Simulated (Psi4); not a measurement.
# GeH4S (SMILES [SH][GeH3]): wB97M-V/def2-SVPD

Aim: the vertical ionisation energy of GeH4S at wB97M-V/def2-SVPD, from 2 runs. The job is set up through an ASE script.

The results are computed with Psi4 1.11.

1 further run of the same task is left out (set aside as unsound or not needed).

### 1 The molecule

The species is GeH4S (6 atoms), meant as a singlet with charge 0. As SMILES, `[SH][GeH3]`. Geometry: relaxed at PBE0-D4/def2-TZVP.

Bond lengths: S1–Ge2 2.224 Å, S1–H3 1.343 Å, Ge2–H4 1.536 Å, Ge2–H5 1.536 Å, Ge2–H6 1.533 Å. Angles: S1–Ge2–H4 110.4°, S1–Ge2–H5 110.4°, S1–Ge2–H6 104.8°, Ge2–S1–H3 94.6°, H4–Ge2–H5 109.8°, H4–Ge2–H6 110.6°, H5–Ge2–H6 110.6°.

### 2 The energy at wB97M-V/def2-SVPD

The input, geh4s.xyz:

```xyz
6
GeH4S
S      0.843400    -1.117400     1.012200
Ge    -0.180000     0.501500    -0.118600
H      0.574500    -2.069200     0.103800
H     -1.667600     0.166300    -0.305900
H      0.485600     0.702400    -1.488700
H     -0.013600     1.752500     0.751000
```

The input, run_ase.py:

```python
import numpy as np
from ase.calculators.psi4 import Psi4
from ase.io import read

mol = read('geh4s.xyz')
calc = Psi4(atoms=mol, method='wb97m-v', basis='def2-SVPD', memory='1600MB', num_threads=1, charge=0, multiplicity=1, label='geh4s')
calc.psi4.set_options({'puream': True, 'e_convergence': 1e-09, 'd_convergence': 1e-08, 'scf_type': 'pk', 'dft_radial_points': 99, 'dft_spherical_points': 590})
mol.calc = calc

print(f'energy: {mol.get_potential_energy():.6f} eV')
```

Launch:

```console
$ python run_ase.py
```

geh4s.dat:

```text
[...]
  Running in c1 symmetry.
[...]
  Nuclear repulsion =  176.863776321841016
[...]
  Multiplicity = 1
[...]
  Nalpha       = 26
  Nbeta        = 26
[...]
    Number of basis functions: 97
[...]
   @RKS iter   1: -2475.73565715014820   -2.16453e+00   2.44919e-02 ADIIS/DIIS
[...]
   @RKS iter  12: -2477.07804132961019   -2.72848e-12   2.32659e-09 DIIS
[...]
    Orbital Energies [Eh]
    ---------------------
    Doubly Occupied:
       1A   -399.327501     2A    -89.171749     3A    -50.074777
       4A    -44.494165     5A    -44.493319     6A    -44.493199
       7A     -8.121457     8A     -6.420963     9A     -6.036887
      10A     -6.034529    11A     -6.028927    12A     -4.559869
      13A     -4.556697    14A     -4.556337    15A     -1.354293
      16A     -1.352675    17A     -1.352352    18A     -1.349360
      19A     -1.349294    20A     -0.850861    21A     -0.669119
      22A     -0.512136    23A     -0.457623    24A     -0.444055
      25A     -0.416070    26A     -0.350693
[...]
  @RKS Final Energy: -2477.07804132961019
   => Energetics <=
    Nuclear Repulsion Energy =            176.8637763218410157
    One-Electron Energy =               -3798.5771555795840868
    Two-Electron Energy =                1227.9747349941051198
    DFT Exchange-Correlation Energy =     -83.5545674993741301
    Empirical Dispersion Energy =           0.0000000000000000
    VV10 Nonlocal Energy =                  0.2151704334016428
    Total Energy =                      -2477.0780413296106417
[...]
 Multipole Moments:
 ------------------------------------------------------------------------------------
     Multipole            Electronic (a.u.)      Nuclear  (a.u.)        Total (a.u.)
 ------------------------------------------------------------------------------------
 L = 1.  Multiply by 2.5417464519 to convert [e a0] to [Debye]
 Dipole X            :         -2.0714177            1.7910691           -0.2803486
 Dipole Y            :          4.2650087           -4.1162732            0.1487355
 Dipole Z            :         -1.8513550            1.4107932           -0.4405618
 Magnitude           :                                                    0.5429662
[...]
```

Standard output:

```text
energy: -67404.726795 eV
```

Wall time 66 s (1 thread of Intel Xeon 6975P-C (Granite Rapids), shared host); peak memory 0.94 GiB.

### 3 The doublet cation

The input, run_ase.py:

```python
import numpy as np
from ase.calculators.psi4 import Psi4
from ase import Atoms

atoms = Atoms(['S', 'Ge', 'H', 'H', 'H', 'H'], positions=[
    [0.843400, -1.117400, 1.012200],
    [-0.180000, 0.501500, -0.118600],
    [0.574500, -2.069200, 0.103800],
    [-1.667600, 0.166300, -0.305900],
    [0.485600, 0.702400, -1.488700],
    [-0.013600, 1.752500, 0.751000],
])
calc = Psi4(atoms=atoms, method='wb97m-v', basis='def2-SVPD', memory='1600MB', num_threads=1, charge=1, multiplicity=2, label='psi4-calc', reference='uks')
calc.psi4.set_options({'puream': True, 'e_convergence': 1e-09, 'd_convergence': 1e-08, 'scf_type': 'pk', 'dft_radial_points': 99, 'dft_spherical_points': 590, 'maxiter': 200})
atoms.calc = calc

print(f'energy: {atoms.get_potential_energy():.6f} eV')
```

Launch:

```console
$ python run_ase.py
```

psi4-calc.dat:

```text
[...]
  Running in c1 symmetry.
[...]
  Nuclear repulsion =  176.863776321841016
[...]
  Multiplicity = 2
[...]
  Nalpha       = 26
  Nbeta        = 25
[...]
    Number of basis functions: 97
[...]
   @UKS iter   1: -2475.38062670161435   -1.80950e+00   2.44917e-02 DIIS/ADIIS
[...]
   @UKS iter  13: -2476.71920092461551   -1.00044e-11   8.88329e-09 DIIS
[...]
   @S^2 Observed:                7.537065774E-01
[...]
    Orbital Energies [Eh]
    ---------------------
    Alpha Occupied:
       1A   -399.544352     2A    -89.505644     3A    -50.292398
       4A    -44.712413     5A    -44.710574     6A    -44.710276
       7A     -8.452191     8A     -6.638039     9A     -6.374038
      10A     -6.363501    11A     -6.360435    12A     -4.779425
      13A     -4.772604    14A     -4.771748    15A     -1.573759
      16A     -1.570760    17A     -1.569715    18A     -1.564552
      19A     -1.564496    20A     -1.157925    21A     -0.894361
      22A     -0.788971    23A     -0.705631    24A     -0.690413
      25A     -0.644651    26A     -0.637303
    Alpha Virtual:
[...]
  @UKS Final Energy: -2476.71920092461551
   => Energetics <=
    Nuclear Repulsion Energy =            176.8637763218410157
    One-Electron Energy =               -3785.6968654808638348
    Two-Electron Energy =                1215.3102183374617198
    DFT Exchange-Correlation Energy =     -83.4088967187182817
    Empirical Dispersion Energy =           0.0000000000000000
    VV10 Nonlocal Energy =                  0.2125666156636009
    Total Energy =                      -2476.7192009246155067
[...]
 Multipole Moments:
 ------------------------------------------------------------------------------------
     Multipole            Electronic (a.u.)      Nuclear  (a.u.)        Total (a.u.)
 ------------------------------------------------------------------------------------
 L = 1.  Multiply by 2.5417464519 to convert [e a0] to [Debye]
 Dipole X            :         -1.4683571            1.7910691            0.3227120
 Dipole Y            :          3.0879244           -4.1162732           -1.0283488
 Dipole Z            :         -1.2857941            1.4107932            0.1249991
 Magnitude           :                                                    1.0850203
[...]
```

Standard output:

```text
energy: -67394.962250 eV
```

It took 85 s on 1 thread of Intel Xeon 6975P-C (Granite Rapids), shared host; peak memory 0.95 GiB.

### 4 What came out

At wB97M-V/def2-SVPD:

```
                                          quantity           value
                       singlet GeH4S: total energy  -2477.07804 Eh
                      singlet GeH4S: dipole moment          1.38 D
                        singlet GeH4S: HOMO energy        -9.54 eV
                        singlet GeH4S: LUMO energy         1.02 eV
                      singlet GeH4S: HOMO–LUMO gap        10.57 eV
                      doublet cation: total energy  -2476.71920 Eh
doublet cation: HOMO energy (highest over α and β)       -17.34 eV
 doublet cation: LUMO energy (lowest over α and β)        -9.95 eV
                              doublet cation: ⟨S²⟩           0.754
vertical ionisation energy (to the doublet cation)        9.765 eV
```

What this shows: The vertical ionisation energy comes to 9.76 eV (942 kJ/mol). The negative HOMO energy of the first species, 9.54 eV, lies 0.22 eV below that difference.
